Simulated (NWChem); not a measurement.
**[SnH3]− (SMILES [H][Sn-]([H])[H]) at PBE-QIDH/6-31G(d)/LANL2DZ (core potential, Cartesian functions)**

Aim: the vertical ionisation energy of [SnH3]− at PBE-QIDH/6-31G*/LANL2DZ (core potential, Cartesian functions), from 2 runs. 

The results are computed with NWChem 7.3.0.

### 1 The structure to begin with

The species is [SnH3]− (4 atoms), meant as a singlet with charge -1. As SMILES, `[H][Sn-]([H])[H]`. The shape comes from GFN2-xTB, which is rough for such elements, and wasn't checked as a minimum.

Bond lengths: Sn1–H2 1.948 Å, Sn1–H3 1.948 Å, Sn1–H4 1.949 Å. Angles: H2–Sn1–H3 93.3°, H2–Sn1–H4 93.4°, H3–Sn1–H4 93.5°.

### 2 The energy at PBE-QIDH/6-31G(d)/LANL2DZ (core potential, Cartesian functions)

Contents of input.nw:

```
start input
title "H3Sn energy"
memory total 2200 mb
charge -1
geometry noautoz
 Sn      -0.006380       0.005730       0.791670
 H        1.637790      -0.033600      -0.251650
 H       -0.786860       1.432510      -0.280410
 H       -0.844540      -1.404640      -0.259610
end
basis cartesian
 Sn library "lanl2dz ecp"
 H library 6-31G*
end
ecp
 Sn library "lanl2dz ecp"
end
dft
 xc hfexch 0.693 xpbe96 0.307 cpbe96 0.667 mp2 0.333
 dftmp2 semidirect
 grid coarse
 convergence energy 1e-05
 maxiter 100
end
task dft energy
```

Launch:

```bash
$ nwchem input.nw > input.out
```

The program printed:

```text
[...]
          Wavefunction type:  closed shell.
          No. of atoms     :     4
          No. of electrons :     8
[...]
          Charge           :    -1
          Spin multiplicity:     1
[...]
          AO basis - number of functions:    14
[...]
              XC Information
              --------------
                     Hartree-Fock (Exact) Exchange  0.693
          PerdewBurkeErnzerhof Exchange Functional  0.307
            Perdew 1991 LDA Correlation Functional  1.000 local
           PerdewBurkeErnz. Correlation Functional  0.667 non-local
[...]
 d= 0,ls=0.0,diis     1     -5.1824937321 -9.00D+00  1.98D-02  1.78D-02     0.1
[...]
 d= 0,ls=0.0,diis     6     -5.1896954333 -1.59D-08  1.76D-06  4.57D-11     0.3
         Total DFT energy =       -5.189695433288
      One electron energy =      -15.887739010895
           Coulomb energy =        9.061099134425
    Exchange-Corr. energy =       -2.182662900346
 Nuclear repulsion energy =        3.819607343528
[...]
  Basis functions       =     14
[...]
```

Wall time 0.87 s (1 thread of AMD EPYC 7B13 (Zen 3), shared host); peak memory 0.11 GiB.

### 3 Doublet neutral SnH3 at the same level

Contents of h3sn.xyz:

```xyz
4
H3Sn PBE-QIDH
Sn    -0.006380     0.005730     0.791670
H      1.637790    -0.033600    -0.251650
H     -0.786860     1.432510    -0.280410
H     -0.844540    -1.404640    -0.259610
```

Contents of h3sn.nw:

```
start h3sn
title "H3Sn PBE-QIDH"
memory 2200 mb
geometry noautosym nocenter noautoz
   load format xyz h3sn.xyz
end
basis "ao basis" cartesian
   * library 6-31G* except Sn
   Sn library "lanl2dz ecp"
end
ecp
   Sn library "lanl2dz ecp"
end
dft
   xc hfexch 0.693 xpbe96 0.307 cpbe96 0.667 mp2 0.333
   dftmp2 semidirect
   mult 2
   grid coarse
   convergence energy 1e-05
   maxiter 150
end
task dft energy
```

Launch:

```bash
$ nwchem h3sn.nw > h3sn.out
```

The program printed:

```text
[...]
          Wavefunction type:  spin polarized.
          No. of atoms     :     4
          No. of electrons :     7
[...]
          Charge           :     0
          Spin multiplicity:     2
[...]
          AO basis - number of functions:    14
[...]
              XC Information
              --------------
                     Hartree-Fock (Exact) Exchange  0.693
          PerdewBurkeErnzerhof Exchange Functional  0.307
            Perdew 1991 LDA Correlation Functional  1.000 local
           PerdewBurkeErnz. Correlation Functional  0.667 non-local
[...]
 d= 0,ls=0.0,diis     1     -5.0785206016 -8.90D+00  1.53D-02  1.06D-02     0.1
[...]
 d= 0,ls=0.0,diis     7     -5.0919452754 -6.20D-07  6.11D-06  1.41D-09     0.5
[...]
         Total DFT energy =       -5.091945275399
      One electron energy =      -14.241688233477
           Coulomb energy =        7.248572169659
    Exchange-Corr. energy =       -1.918436555109
 Nuclear repulsion energy =        3.819607343528
[...]
      <S2> =      0.7561 (Exact =     0.7500)
[...]
  Basis functions       =     14
[...]
```

It took 1.1 s on 1 thread of AMD EPYC 7B13 (Zen 3), shared host; peak memory 0.1 GiB.

### 4 What came out


| quantity | value |
| --- | --- |
| singlet [SnH3]−: total energy | -5.21044 Eh |
| singlet [SnH3]−: HOMO energy (SCF part's orbitals) | -2.02 eV |
| singlet [SnH3]−: LUMO energy (SCF part's orbitals) | 6.57 eV |
| singlet [SnH3]−: HOMO–LUMO gap (to an unbound level, set by the basis) | 8.59 eV |
| doublet neutral SnH3: total energy | -5.11169 Eh |
| doublet neutral SnH3: dipole moment (SCF part) | 2.63 D |
| doublet neutral SnH3: HOMO energy (SCF part's orbitals) (highest over α and β) | -9.36 eV |
| doublet neutral SnH3: LUMO energy (SCF part's orbitals) (lowest over α and β) | -3.29 eV |
| doublet neutral SnH3: ⟨S²⟩ | 0.756 |
| vertical ionisation energy (to the doublet neutral) | 2.687 eV |

The vertical ionisation energy comes to 2.69 eV (259 kJ/mol). −ε(HOMO) before ionisation, 2.02 eV, is 0.67 eV below this ionisation energy.
